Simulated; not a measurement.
# Rb3P2: a trial structure relaxed

Where does Rb3P2 go from the start given, anti-corundum type (R-3c, No. 167)?

Program: an electronic-structure code. Level of theory: DFT PBE, scalar-relativistic, plane waves, PAW. These are calculated values, not measurements.

**1. The structure to begin with**

It takes space group R-3c (No. 167, trigonal). The conventional cell has a = 7.412 Å, b = 7.412 Å, c = 20.235 Å, α = 90.00°, β = 90.00°, γ = 120.00°. Rb (site symmetry 2) has 4 P at 2.89 to 3.07 Å as nearest neighbours. Around P (site symmetry 3) lie 6 Rb at 2.89 to 3.07 Å.

Structure file:

```xyz
10
Lattice="3.7058 2.1395 6.7450 -3.7058 2.1395 6.7450 0.0000 -4.2790 6.7450" Properties=species:S:1:pos:R:3 pbc="T T T"
Rb   -1.4360   -2.1395    8.4313
Rb    2.5709   -0.1738    8.4313
Rb   -1.1349    2.3134    8.4313
Rb    1.4360    2.1395   11.8038
Rb   -2.5709    0.1738   11.8038
Rb    1.1349   -2.3134   11.8038
P     0.0000    0.0000   17.2439
P     0.0000    0.0000   13.1087
P     0.0000    0.0000    2.9912
P     0.0000    0.0000    7.1264
```

**2. Quick check of gap, pressure and forces**

Contents of input.yaml:

```yaml
crystal:
  lattice:
    - [3.7057564445, 2.1395194807, 6.7450332246]
    - [-3.7057564445, 2.1395194807, 6.7450332246]
    - [0.0, -4.2790389616, 6.7450332246]
  atoms:
    - { symbol: Rb, position: [0.05625, 0.44375, 0.75] }
    - { symbol: Rb, position: [0.75, 0.05625, 0.44375] }
    - { symbol: Rb, position: [0.44375, 0.75, 0.05625] }
    - { symbol: Rb, position: [0.94375, 0.55625, 0.25] }
    - { symbol: Rb, position: [0.25, 0.94375, 0.55625] }
    - { symbol: Rb, position: [0.55625, 0.25, 0.94375] }
    - { symbol: P, position: [0.85218, 0.85218, 0.85218] }
    - { symbol: P, position: [0.64782, 0.64782, 0.64782] }
    - { symbol: P, position: [0.14782, 0.14782, 0.14782] }
    - { symbol: P, position: [0.35218, 0.35218, 0.35218] }
basis:
  ecutwfc: 420
kpoints:
  mp_grid: { grid: [3, 3, 3] }
hamiltonian:
  xc: pbe
scf:
  occupations: { method: gaussian, width: 0.1 }
  lower_state_search: "off"
output:
  forces: true
  stress: true
  eigenvalues: true
```

Launch:

```sh
dft run input.yaml --threads 1 --pin off --max-ram 2560MiB --backend cpu --events-out ev --progress --plain --runs-dir out
```

Output, cut to the lines that bear on the results:

```text
[...]
SCF converged after 9 iterations
Free energy (F): -22619.748700 eV
[...]
E sigma→0 (E₀):  -22619.690342 eV
Entropy (-TS):   -0.116715 eV (-11.672 meV/atom)
Fermi energy:    4.964931 eV
[...]
--- Forces (eV/Å), atoms counted from 1 ---
  atom   1  Rb    -0.09327165    -0.00000000     0.00000000
  atom   2  Rb     0.04663582    -0.08077562    -0.00000000
  atom   3  Rb     0.04663582     0.08077562     0.00000000
  atom   4  Rb     0.09327165     0.00000000    -0.00000000
  atom   5  Rb    -0.04663582     0.08077562     0.00000000
  atom   6  Rb    -0.04663582    -0.08077562    -0.00000000
  atom   7  P      0.00000000     0.00000000    -0.23296492
  atom   8  P      0.00000000    -0.00000000     0.23296492
[...]
--- Stress (GPa, compression-positive) ---
       10.555025       0.000000      -0.000000
        0.000000      10.555025       0.000000
       -0.000000       0.000000       9.205728
  P = ⅓ Tr σ = 10.1053 GPa (101.053 kbar)
--- Band table (eV; the first three rows and the last of 6) ---
[...]
```

Wall time 7.7 s (1 thread of Intel Xeon Platinum 8488C (Sapphire Rapids), shared host); peak memory 0.56 GiB.

The probe gives pressure 10.1 GPa, largest force 0.23 eV/Å, gap on this mesh none (metal). With stress or forces this large, a rough relaxation on a coarse mesh goes ahead of the careful one.

**3. A loose first relaxation**

input.yaml, as its differences from that of step 2:

```diff
@@ -29 +29,6 @@
   eigenvalues: true
+relax:
+  adjacent_minimum: "off"
+  f_tol: 0.04
+  max_steps: 70
+  cell: { stress_tol: 0.4 }
```

Launch:

```sh
dft run input.yaml --threads 1 --pin off --max-ram 2560MiB --backend cpu --events-out ev --progress --plain --runs-dir out
```

Output:

```text
Warning: RAYON_NUM_THREADS=1 ignored (pool sized by the plan → 1); use --threads N
Engine: dft, x86_64-unknown-linux-gnu
Pseudopotentials: kind: paw
Pseudopotential: Rb, paw, valence charge 9, recommended cutoff 420 eV (normal), Rb.paw
Pseudopotential: P, paw, valence charge 5, recommended cutoff 420 eV (normal), P.paw
Functional definition: PBE
  parameter kappa = 0.804
  parameter beta = 0.06672455060314922
  exchange = pbe_x(kappa = kappa, mu = beta*pi^2/3)
  correlation = pbe_c(beta = beta)
Crystal: 10 atoms, lattice volume = 320.870 Å³
Basis set: ecut = 420 eV, 6275 PW (Γ), exchange–correlation on 108×108×108 points (8 copies of the dense FFT grid, shifted against one another)
Bands: 47, of which v1, the nominal top of the filled ones, is band 37 counted from 1 (36 counted from 0)
Symmetry: 12 space group operations
Space group: R-3c (ITA 167), of the structure as read, at distance tolerance 6.8e-5 Å
k-points: 6 of 27
Non-local potential: Rb, projectors of the file, l = 0: 3, l = 1: 2, l = 2: 2
Non-local potential: P, projectors of the file, l = 0: 2, l = 1: 2, l = 2: 2
PAW form: soft (Blöchl's): semilocal exchange-correlation on the pseudo side does not see the compensation charge
PAW one-centre angular grid: Rb, 110 points (default); XC on 64 Gauss nodes
PAW one-centre angular grid: P, 110 points (default); XC on 64 Gauss nodes
Initial density: superposition of atomic densities (neutral atoms: chi_scale 0, normalization atom), corrected by the library's trained network
Initial wavefunctions: pseudopotential atomic-orbital guess
Functional: x = pbe(κ = 0.804, μ = 0.2195149727645171), c = pbe(β = 0.06672455060314922)
SCF iter   1: F=—  HF=-22619.759653 eV  |F-HF|=—  |Δ(HF+E_count)|=         —  Δρ=4.61e-3  dr2=7.77e-2  ethr=1.77e-3  ⟨swp⟩=11.3  Hψ=1505  notcnv=0  defer=5
preconditioner: auto → LDOS  [metal: Δε(μ)=0.023 eV  Ē_g=10.023 eV  σ=0.100 eV  W_gap=0.13  n_scr=58 (ndim 8)  ℏωp=16.3 eV  f_vac=0.057  D(μ)=20.55/eV (n_scr^D=210)  β→1.0]
SCF iter   2: F=—  HF=-22619.761645 eV  |F-HF|=—  |Δ(HF+E_count)|=   1.99e-3  Δρ=5.20e-3  dr2=8.09e-2  ethr=1.05e-4  ⟨swp⟩=2.0  Hψ=488  notcnv=0  defer=7
SCF iter   3: F=—  HF=-22619.748556 eV  |F-HF|=—  |Δ(HF+E_count)|=   1.31e-2  Δρ=3.82e-4  dr2=8.35e-4  ethr=1.05e-4  ⟨swp⟩=1.5  Hψ=289  notcnv=0  defer=7
SCF iter   4: F=—  HF=-22619.748692 eV  |F-HF|=—  |Δ(HF+E_count)|=   1.37e-4  Δρ=1.17e-4  dr2=7.73e-5  ethr=1.13e-6  ⟨swp⟩=3.0  Hψ=517  notcnv=0  defer=7
SCF iter   5: F=—  HF=-22619.748703 eV  |F-HF|=—  |Δ(HF+E_count)|=   1.01e-5  Δρ=5.55e-5  dr2=2.04e-5  ethr=1.05e-7  ⟨swp⟩=2.0  Hψ=358  notcnv=0  defer=7
SCF iter   6: F=—  HF=-22619.748701 eV  |F-HF|=—  |Δ(HF+E_count)|=   1.62e-6  Δρ=2.80e-5  dr2=5.42e-6  ethr=2.76e-8  ⟨swp⟩=2.0  Hψ=344  notcnv=0  defer=7
SCF iter   7: F=—  HF=-22619.748700 eV  |F-HF|=—  |Δ(HF+E_count)|=   8.66e-7  Δρ=1.23e-5  dr2=9.68e-7  ethr=7.32e-9  ⟨swp⟩=2.5  Hψ=443  notcnv=0  defer=7
SCF iter   8: F=—  HF=-22619.748700 eV  |F-HF|=—  |Δ(HF+E_count)|=   1.65e-7  Δρ=5.80e-6  dr2=1.73e-7  ethr=1.31e-9  ⟨swp⟩=2.0  Hψ=458  notcnv=0  defer=7
SCF iter   9: F=-22619.748700 eV  HF=-22619.748700 eV  |F-HF|=6.24e-9  |Δ(HF+E_count)|=   4.18e-8  Δρ=1.08e-6  dr2=5.65e-9  ethr=1.35e-10  ⟨swp⟩=13.8  Hψ=1363  notcnv=0
SCF 1 converged in 9 iterations: F = -22619.748700 eV  dr2 = 5.65e-9
relax step   1: F+E_penalty+E_count = -22619.74869985 eV  Δ(F+E_penalty+E_count) = +0.000e0 eV  max|allowed force component| = 2.330e-1 eV/Å  Δτ_max = 0.0000 Å  P = +10.105 GPa  Ω = 320.870 Å³  (9 SCF iters, dr2 threshold 1.00e-7 eV, accepted)
[... from here on, the SCF cycles and remarks between the steps are left out ...]
relax step   2: F+E_penalty+E_count = -22621.98331395 eV  Δ(F+E_penalty+E_count) = -2.235e0 eV  max|allowed force component| = 2.449e-1 eV/Å  Δτ_max = 0.0220 Å  P = +5.256 GPa  Ω = 368.253 Å³  energy of the carried Pulay correction = -1.227e-3 eV  (8 SCF iters, dr2 threshold 1.00e-6 eV, accepted)
relax step   3: F+E_penalty+E_count = -22623.25032090 eV  Δ(F+E_penalty+E_count) = -1.267e0 eV  max|allowed force component| = 2.830e-1 eV/Å  Δτ_max = 0.0906 Å  P = +2.145 GPa  Ω = 420.324 Å³  energy of the carried Pulay correction = -2.397e-3 eV  (8 SCF iters, dr2 threshold 1.00e-6 eV, accepted)
relax step   4: F+E_penalty+E_count = -22623.89506912 eV  Δ(F+E_penalty+E_count) = -6.447e-1 eV  max|allowed force component| = 5.407e-1 eV/Å  Δτ_max = 0.1975 Å  P = +0.318 GPa  Ω = 459.966 Å³  energy of the carried Pulay correction = -3.185e-3 eV  (9 SCF iters, dr2 threshold 1.00e-6 eV, accepted)
relax step   5: F+E_penalty+E_count = -22624.64911204 eV  Δ(F+E_penalty+E_count) = -7.540e-1 eV  max|allowed force component| = 1.051e0 eV/Å  Δτ_max = 0.1954 Å  P = -0.756 GPa  Ω = 476.109 Å³  energy of the carried Pulay correction = -3.484e-3 eV  (8 SCF iters, dr2 threshold 1.00e-6 eV, accepted)
relax step   6: F+E_penalty+E_count = -22625.89850405 eV  Δ(F+E_penalty+E_count) = -1.249e0 eV  max|allowed force component| = 1.573e0 eV/Å  Δτ_max = 0.1926 Å  P = -1.519 GPa  Ω = 479.184 Å³  energy of the carried Pulay correction = -3.539e-3 eV  (8 SCF iters, dr2 threshold 1.00e-6 eV, accepted)
relax step   7: F+E_penalty+E_count = -22627.52070827 eV  Δ(F+E_penalty+E_count) = -1.622e0 eV  max|allowed force component| = 1.580e0 eV/Å  Δτ_max = 0.1974 Å  P = -1.720 GPa  Ω = 476.476 Å³  energy of the carried Pulay correction = -3.490e-3 eV  (9 SCF iters, dr2 threshold 1.00e-6 eV, accepted)
relax step   8: F+E_penalty+E_count = -22627.97148463 eV  Δ(F+E_penalty+E_count) = -4.508e-1 eV  max|allowed force component| = 2.219e0 eV/Å  Δτ_max = 0.1995 Å  P = +0.700 GPa  Ω = 463.427 Å³  energy of the carried Pulay correction = -3.250e-3 eV  (9 SCF iters, dr2 threshold 1.00e-6 eV, accepted)
relax step   9: F+E_penalty+E_count = -22628.19583537 eV  Δ(F+E_penalty+E_count) = -2.244e-1 eV  max|allowed force component| = 8.985e-1 eV/Å  Δτ_max = 0.1402 Å  P = -0.969 GPa  Ω = 442.415 Å³  energy of the carried Pulay correction = -2.846e-3 eV  (7 SCF iters, dr2 threshold 1.00e-6 eV, accepted)
relax step  10: F+E_penalty+E_count = -22628.31163879 eV  Δ(F+E_penalty+E_count) = -1.158e-1 eV  max|allowed force component| = 2.993e-1 eV/Å  Δτ_max = 0.0172 Å  P = -0.190 GPa  Ω = 426.260 Å³  energy of the carried Pulay correction = -2.520e-3 eV  (7 SCF iters, dr2 threshold 1.00e-6 eV, accepted)
relax step  11: F+E_penalty+E_count = -22628.33068502 eV  Δ(F+E_penalty+E_count) = -1.905e-2 eV  max|allowed force component| = 7.383e-2 eV/Å  Δτ_max = 0.1110 Å  P = +0.341 GPa  Ω = 422.626 Å³  energy of the carried Pulay correction = -2.445e-3 eV  (8 SCF iters, dr2 threshold 1.00e-6 eV, accepted)
relax step  12: F+E_penalty+E_count = -22628.35694514 eV  Δ(F+E_penalty+E_count) = -2.626e-2 eV  max|allowed force component| = 7.976e-2 eV/Å  Δτ_max = 0.0133 Å  P = +0.187 GPa  Ω = 429.208 Å³  energy of the carried Pulay correction = -2.580e-3 eV  (6 SCF iters, dr2 threshold 7.54e-7 eV, accepted)
relax step  13: F+E_penalty+E_count = -22628.39435276 eV  Δ(F+E_penalty+E_count) = -3.741e-2 eV  max|allowed force component| = 3.559e-1 eV/Å  Δτ_max = 0.0669 Å  P = -0.067 GPa  Ω = 440.436 Å³  energy of the carried Pulay correction = -2.806e-3 eV  (9 SCF iters, dr2 threshold 3.98e-7 eV, accepted)
relax step  14: F+E_penalty+E_count = -22628.44350286 eV  Δ(F+E_penalty+E_count) = -4.915e-2 eV  max|allowed force component| = 4.975e-1 eV/Å  Δτ_max = 0.0703 Å  P = -0.194 GPa  Ω = 441.043 Å³  energy of the carried Pulay correction = -2.819e-3 eV  (8 SCF iters, dr2 threshold 1.00e-6 eV, accepted)
relax step  15: F+E_penalty+E_count = -22628.50968650 eV  Δ(F+E_penalty+E_count) = -6.618e-2 eV  max|allowed force component| = 3.935e-1 eV/Å  Δτ_max = 0.0764 Å  P = -0.140 GPa  Ω = 428.167 Å³  energy of the carried Pulay correction = -2.559e-3 eV  (8 SCF iters, dr2 threshold 1.00e-6 eV, accepted)
relax step  16: F+E_penalty+E_count = -22628.55279326 eV  Δ(F+E_penalty+E_count) = -4.311e-2 eV  max|allowed force component| = 9.138e-2 eV/Å  Δτ_max = 0.0692 Å  P = -0.008 GPa  Ω = 411.650 Å³  energy of the carried Pulay correction = -2.213e-3 eV  (7 SCF iters, dr2 threshold 1.00e-6 eV, accepted)
relax step  17: F+E_penalty+E_count = -22628.55746483 eV  Δ(F+E_penalty+E_count) = -4.672e-3 eV  max|allowed force component| = 1.410e-2 eV/Å  Δτ_max = 0.0283 Å  P = -0.024 GPa  Ω = 407.585 Å³  energy of the carried Pulay correction = -2.126e-3 eV  (6 SCF iters, dr2 threshold 5.22e-7 eV, accepted)
relax step  18: F+E_penalty+E_count = -22628.73973021 eV  Δ(F+E_penalty+E_count) = -1.823e-1 eV  max|allowed force component| = 1.880e-2 eV/Å  Δτ_max = 0.0000 Å  P = +0.388 GPa  Ω = 407.585 Å³  stress off target by 5.76e-1 GPa  SCF on the basis re-selected at this cell (its energy is not comparable with the rows above)  (7 SCF iters)
relax step  19: F+E_penalty+E_count = -22628.78158769 eV  Δ(F+E_penalty+E_count) = -4.186e-2 eV  max|allowed force component| = 6.653e-2 eV/Å  Δτ_max = 0.0809 Å  P = -0.070 GPa  Ω = 410.136 Å³  energy of the carried Pulay correction = -3.851e-5 eV  (8 SCF iters, dr2 threshold 8.28e-7 eV, accepted)
relax step  20: F+E_penalty+E_count = -22628.78331126 eV  Δ(F+E_penalty+E_count) = -1.724e-3 eV  max|allowed force component| = 1.301e-2 eV/Å  Δτ_max = 0.0138 Å  P = -0.016 GPa  Ω = 408.227 Å³  energy of the carried Pulay correction = +9.281e-6 eV  (6 SCF iters, dr2 threshold 2.77e-7 eV, accepted)
relax step  21: F+E_penalty+E_count = -22628.78371714 eV  Δ(F+E_penalty+E_count) = -4.059e-4 eV  max|allowed force component| = 1.304e-2 eV/Å  Δτ_max = 0.0000 Å  P = -0.014 GPa  Ω = 408.227 Å³  stress off target by 2.95e-2 GPa  SCF on the basis re-selected at this cell (its energy is not comparable with the rows above)  (5 SCF iters)
basis re-selected at this cell: Δ(F+E_penalty+E_count) = -4.059e-4 eV, ΔP = +0.002 GPa vs the last step (what re-selecting the basis moved, of the pressure what is left beyond the Pulay correction that the steps carried, after the strain that the cell walked since its last selection, with what the two solves' SCF thresholds leave and, on support functions, any second-order correction that the steps lacked; it is no measure of the basis error at this ecutwfc). This SCF's stress stands 2.95e-2 GPa from its target on what of the cell is left free (relax.cell.stress_tol is 4.00e-1 GPa) and its largest allowed force component is 1.30e-2 eV/Å (relax.f_tol is 4.00e-2 eV/Å): within both
SCF converged after 5 iterations
Free energy (F): -22628.783717 eV
Harris-Foulkes:  -22628.783717 eV  (|F-HF|=6.91e-11)
Internal energy: -22628.678522 eV  (E = F + TS)
E sigma→0 (E₀):  -22628.731120 eV
Entropy (-TS):   -0.105195 eV (-10.519 meV/atom)
Fermi energy:    4.402535 eV
--- Per-component energies (eV) ---
  E_band       = -551.994109
  E_kinetic    = 1432.962518
  E_local      = -3930.870194  (includes V_loc(G=0)·N_el)
  E_nonlocal   = 1173.622251
  E_hartree    = 1043.167781
  E_xc         = -1028.225346
  E_vxc        = -1062.727501  (∫ρ·V_xc dr)
  E_paw        = -17984.842836  (= ΣΔE_a)
  E_vpaw       = -251.316923  (= ΣTr[D̂ρ^β])
  E_aug_tail   = 0.000007  (compensation charges beyond the density's cutoff)
  E_ewald      = -3334.492704
  E_smearing   = -0.105195  (= −TS)
  E_closure    = -0.000000  (closes the sum)
  Σ components = -22628.783717   (vs F -22628.783717, Δ=0.00e0)
--- Forces (eV/Å), atoms counted from 1 ---
  atom   1  Rb    -0.00331226    -0.00000000    -0.00000000
  atom   2  Rb     0.00165613    -0.00286850    -0.00000000
  atom   3  Rb     0.00165613     0.00286850     0.00000000
  atom   4  Rb     0.00331226     0.00000000     0.00000000
  atom   5  Rb    -0.00165613     0.00286850     0.00000000
  atom   6  Rb    -0.00165613    -0.00286850    -0.00000000
  atom   7  P     -0.00000000     0.00000000    -0.01304431
  atom   8  P     -0.00000000    -0.00000000     0.01304431
  atom   9  P      0.00000000    -0.00000000     0.01304431
  atom  10  P      0.00000000     0.00000000    -0.01304431
  max |Σ_I F_I| component: 2.40e-17 eV/Å
--- Stress (GPa, compression-positive) ---
       -0.005706      -0.000000      -0.000000
       -0.000000      -0.005706       0.000000
       -0.000000       0.000000      -0.029523
  P = ⅓ Tr σ = -0.0136 GPa (-0.136 kbar)
--- Band table (eV; the first three rows and the last of 6) ---
  k-point 0: bands = ["-23.6587", "-23.6269", "-23.6269", "-23.6244", "-23.6244", "-23.5963", "-8.0819", "-8.0308", "-8.0308", "-8.0020", "-7.9457", "-7.9457", "-7.8468", "-7.8312", "-7.8312", "-7.7460", "-7.7181", "-7.6507", "-7.6507", "-7.6171", "-7.6171", "-7.5929", "-7.5521", "-7.5521", "-6.4945", "-6.2152", "-2.8900", "-2.8514", "1.4741", "1.7845", "2.0488", "2.0488", "2.1601", "2.1601", "4.1661", "4.1661", "4.3512", "4.3512", "5.0513", "6.2697", "6.8399", "6.8399", "6.9012", "7.3119", "7.3119", "7.4818", "7.4818"]
[... 3 lines left out ...]
--- Relaxed structure (19 steps of the walk, 19 accepted, 2 SCFs on fresh bases) ---
  F+E_penalty+E_count = -22628.78371714 eV   max|allowed force component| = 1.304e-2 eV/Å   (the final SCF, on the basis selected at the relaxed cell)
  cell:  # Å, volume = 408.2273 Å³
    - [4.82906695567531, 2.788063106768894, 5.053415356427552]
    - [-4.82906695567531, 2.788063106768894, 5.053415356427552]
    - [-2.586848450719051e-33, -5.576126213612707, 5.053415356386218]
  atoms:
    - { symbol: Rb, position: [0.08617079064494626, 0.41382920935505363, 0.7499999999999999] }
    - { symbol: Rb, position: [0.75, 0.08617079064494632, 0.41382920935505385] }
    - { symbol: Rb, position: [0.4138292093550538, 0.7499999999999999, 0.08617079064494632] }
    - { symbol: Rb, position: [0.9138292093550537, 0.5861707906449464, 0.2500000000000001] }
    - { symbol: Rb, position: [0.25000000000000006, 0.9138292093550537, 0.5861707906449461] }
    - { symbol: Rb, position: [0.5861707906449464, 0.2500000000000002, 0.9138292093550537] }
    - { symbol: P, position: [0.8224514612981944, 0.8224514612981944, 0.8224514612981941] }
    - { symbol: P, position: [0.6775485387018058, 0.6775485387018058, 0.6775485387018056] }
    - { symbol: P, position: [0.17754853870180587, 0.17754853870180587, 0.17754853870180584] }
    - { symbol: P, position: [0.322451461298194, 0.322451461298194, 0.32245146129819396] }
```

It took 3 min on 1 thread of Intel Xeon Platinum 8488C (Sapphire Rapids), shared host; peak memory 0.6 GiB.

Step by step:

```
step  energy from step 1 (eV/cell)  largest force component (eV/Å)  pressure (GPa)  volume (Å³)
   1                        0.0000                          0.2330           10.11       320.87
   2                       -2.2346                          0.2449            5.26       368.25
   3                       -3.5016                          0.2830            2.15       420.32
   4                       -4.1464                          0.5407            0.32       459.97
   5                       -4.9004                          1.0507           -0.76       476.11
   6                       -6.1498                          1.5733           -1.52       479.18
   7                       -7.7720                          1.5796           -1.72       476.48
   8                       -8.2228                          2.2193            0.70       463.43
   9                       -8.4471                          0.8985           -0.97       442.42
  10                       -8.5629                          0.2993           -0.19       426.26
  11                       -8.5820                          0.0738            0.34       422.63
  12                       -8.6082                          0.0798            0.19       429.21
  13                       -8.6457                          0.3559           -0.07       440.44
  14                       -8.6948                          0.4975           -0.19       441.04
  15                       -8.7610                          0.3935           -0.14       428.17
  16                       -8.8041                          0.0914           -0.01       411.65
  17                       -8.8088                          0.0141           -0.02       407.59
  18                       -8.9910                          0.0188            0.39       407.59
  19                       -9.0329                          0.0665           -0.07       410.14
  20                       -9.0346                          0.0130           -0.02       408.23
  21                       -9.0350                          0.0130           -0.01       408.23
```

Step 1 is the start. Steps 18, 21 each repeat the geometry before them on a plane-wave basis chosen anew, so the energy can jump there without any move.

Lengths and angles in the start's conventional setting:

|  | before | after | change |
| --- | --- | --- | --- |
| a (Å) | 7.412 | 9.658 | +30.3 % |
| b (Å) | 7.412 | 9.658 | +30.3 % |
| c (Å) | 20.235 | 15.160 | -25.1 % |
| volume (Å³/atom) | 32.09 | 40.82 | +27.2 % |
| shortest distance (Å) | 2.888 | 2.197 | -23.9 % |
| space group (0.01 Å) | R-3c | R-3c | same |

The run keeps the 12 symmetry operations of the start, so it could not have lowered the symmetry.

(Continued in part 2 of 2.)
